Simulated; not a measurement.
# Cu3Ni: what a guessed cell relaxes into

Where does this trial cell of Cu3Ni go when cell and atoms are let free?

Program: an electronic-structure code. Level of theory: DFT PBE, scalar-relativistic, plane waves, PAW. These are calculated values, not measurements.

## 1. Starting point

The structure is hexagonal, space group P-6m2 (No. 187). Conventional cell: a = 2.467 Å, b = 2.467 Å, c = 9.177 Å, α = 90.00°, β = 90.00°, γ = 120.00°. Cu (site symmetry -6m2) has 12 Cu at 2.47 to 2.70 Å as nearest neighbours. Cu (site symmetry 3m) has 9 Cu at 2.47 to 2.70 Å and 3 Ni at 2.70 Å as nearest neighbours. Ni (site symmetry -6m2) is surrounded by 6 Ni at 2.47 Å and 6 Cu at 2.70 Å.

As a file:

```
CELL_PARAMETERS angstrom
2.46712 0.00000 0.00000
-1.23356 2.13659 0.00000
0.00000 0.00000 9.17730
ATOMIC_POSITIONS crystal
Cu 0.33333 0.66667 0.00000
Cu 0.66667 0.33333 0.25000
Cu 0.66667 0.33333 0.75000
Ni 0.33333 0.66667 0.50000
```


## 2. A first look at the guess

Contents of input.yaml:

```yaml
crystal:
  lattice:
    - [2.46711606, 0.0, 0.0]
    - [-1.23355803, 2.13658518, 0.0]
    - [0.0, 0.0, 9.17730215]
  atoms:
    - { symbol: Cu, position: [0.33333333, 0.66666667, 0.0] }
    - { symbol: Cu, position: [0.66666667, 0.33333333, 0.25] }
    - { symbol: Cu, position: [0.66666667, 0.33333333, 0.75] }
    - { symbol: Ni, position: [0.33333333, 0.66666667, 0.5], spin: 2.0 }
basis:
  ecutwfc: 420
kpoints:
  mp_grid: { grid: [12, 12, 2] }
hamiltonian:
  xc: pbe
scf:
  occupations: { method: gaussian, width: 0.1 }
  lower_state_search: "off"
output:
  forces: true
  stress: true
  eigenvalues: true
  populations: true
magnetization:
  spin_polarized: true
```

Run with:

```sh
$ dft run input.yaml --threads 1 --pin off --max-ram 2560MiB --backend cpu --events-out ev --progress --plain --runs-dir out
```

Standard output, cut to the lines that bear on the results:

```text
Warning: RAYON_NUM_THREADS=1 ignored (pool sized by the plan → 1); use --threads N
[...]
Pseudopotentials: kind: paw
Pseudopotential: Cu, paw, valence charge 19, recommended cutoff 420 eV (normal), Cu.paw
Pseudopotential: Ni, paw, valence charge 18, recommended cutoff 420 eV (normal), Ni.paw
Functional definition: PBE
[...]
Crystal: 4 atoms, lattice volume = 48.375 Å³
Basis set: ecut = 420 eV, 913 PW (Γ), exchange–correlation on 36×36×128 points (8 copies of the dense FFT grid, shifted against one another)
Bands: 47, of which v1, the nominal top of the filled ones, is band 38 counted from 1 (37 counted from 0)
Symmetry: 12 space group operations
Space group: P-6m2 (ITA 187), of the structure as read, at distance tolerance 3.6e-5 Å
Magnetic group: BNS 187.209 (UNI 1439), of the structure as read, at distance tolerance 3.6e-5 Å
k-points: 38 of 288 (time reversal used)
[...]
Starting moments: Σ|m| = 2 μB on 1 of 4 sites
[...]
SCF iter   1: F=—  HF=-25722.248529 eV  |F-HF|=—  |Δ(HF+E_count)|=         —  Δρ=2.90e-1 (↑1.84e-1 ↓2.90e-1)  dr2=1.03e2  dr2_m=6.73e0  M=0.060 μB ∫|m|=0.249 μB  β_m=0.30  ethr=3.10e-3  ⟨swp⟩=5.5  Hψ=11443  notcnv=0  defer=59
[...]
spin-set hold released at iteration 7 (the charge has settled, or the pull on large starting moments outlasts its swing): the magnetisation degrees of freedom join the quasi-Newton model from the next iteration; the mixer history was flushed
[...]
SCF iter  31: F=-25714.909691 eV  HF=-25714.909691 eV  |F-HF|=1.31e-10  |Δ(HF+E_count)|=  3.64e-10  Δρ=3.85e-7 (↑2.79e-7 ↓3.85e-7)  dr2=1.49e-10  dr2_m=1.21e-11  M=0.000 μB ∫|m|=0.000 μB  ethr=1.00e-12  ⟨swp⟩=1.0  Hψ=8753  notcnv=0
WARN: the starting moments were not kept: the SCF closed with an absolute magnetisation of 3.4e-6 μB, where they sum to 2 μB in size (1 site). That is at most 0.1 of that sum. Measured as dr2_m measures the in/out step, that magnetisation stands 6.0e-12 eV from none, at or under the [...]
SCF converged after 31 iterations
Magnetization: 0.0000 μB (37.5000 up, 37.5000 down)
Absolute magnetization: 0.0000 μB (∫|ρ↑−ρ↓|, with the PAW one-centre terms)
Spin contamination: 0.0000 ħ² per cell (⟨S²⟩ above its minimum at these occupations)
Per-site moments (μB) at R_I (Å): [(2.0895816831807176e-7, 1.0176853742630707), (6.636941510902784e-8, 1.0176853742630707), (6.63694151526087e-8, 1.0176853742630707), (1.2428217048119388e-6, 1.0176853742630707)]
Free energy (F): -25714.909691 eV
[...]
E sigma→0 (E₀):  -25714.905693 eV
Entropy (-TS):   -0.007996 eV (-1.999 meV/atom)
Fermi energy:    16.112630 eV
[...]
--- Forces (eV/Å), atoms counted from 1 ---
  atom   1  Cu     0.00000000     0.00000000     0.00000000
  atom   2  Cu    -0.00000000    -0.00000000     0.23269993
  atom   3  Cu    -0.00000000    -0.00000000    -0.23269993
  atom   4  Ni     0.00000000     0.00000000     0.00000000
[...]
--- Stress (GPa, compression-positive) ---
        3.679820      -0.000000       0.000000
       -0.000000       3.679820       0.000000
        0.000000       0.000000     -15.920564
  P = ⅓ Tr σ = -2.8536 GPa (-28.536 kbar)
--- Band table (eV; the first three rows and the last of 76) ---
[...]
--- Löwdin populations: 4 sites ---
  site symbol       q [e]    m [muB]
     0     Cu     18.8248     0.0000
     1     Cu     18.8159    -0.0000
     2     Cu     18.8159    -0.0000
     3     Ni     17.8626     0.0000
  spilling = 0.009076 (of n_electrons = 75.000000)
```

It took 1.7 min on 1 thread of Intel Xeon at 2.50GHz (Skylake/Cascade Lake), shared host; peak memory 0.42 GiB.

Per atom:

```csv
atom,Löwdin electrons
Cu1,18.82
Cu2,18.82
Cu3,18.82
Ni4,17.86
```

The Löwdin counts miss 0.68 of the 75 electrons, which the atomic orbitals do not span, so they are no charges.

The probe gives pressure -2.9 GPa, largest force 0.23 eV/Å, gap on this mesh none (metal). The relaxation goes to the converged mesh at once.

(Part 1 of 2 ends here.)
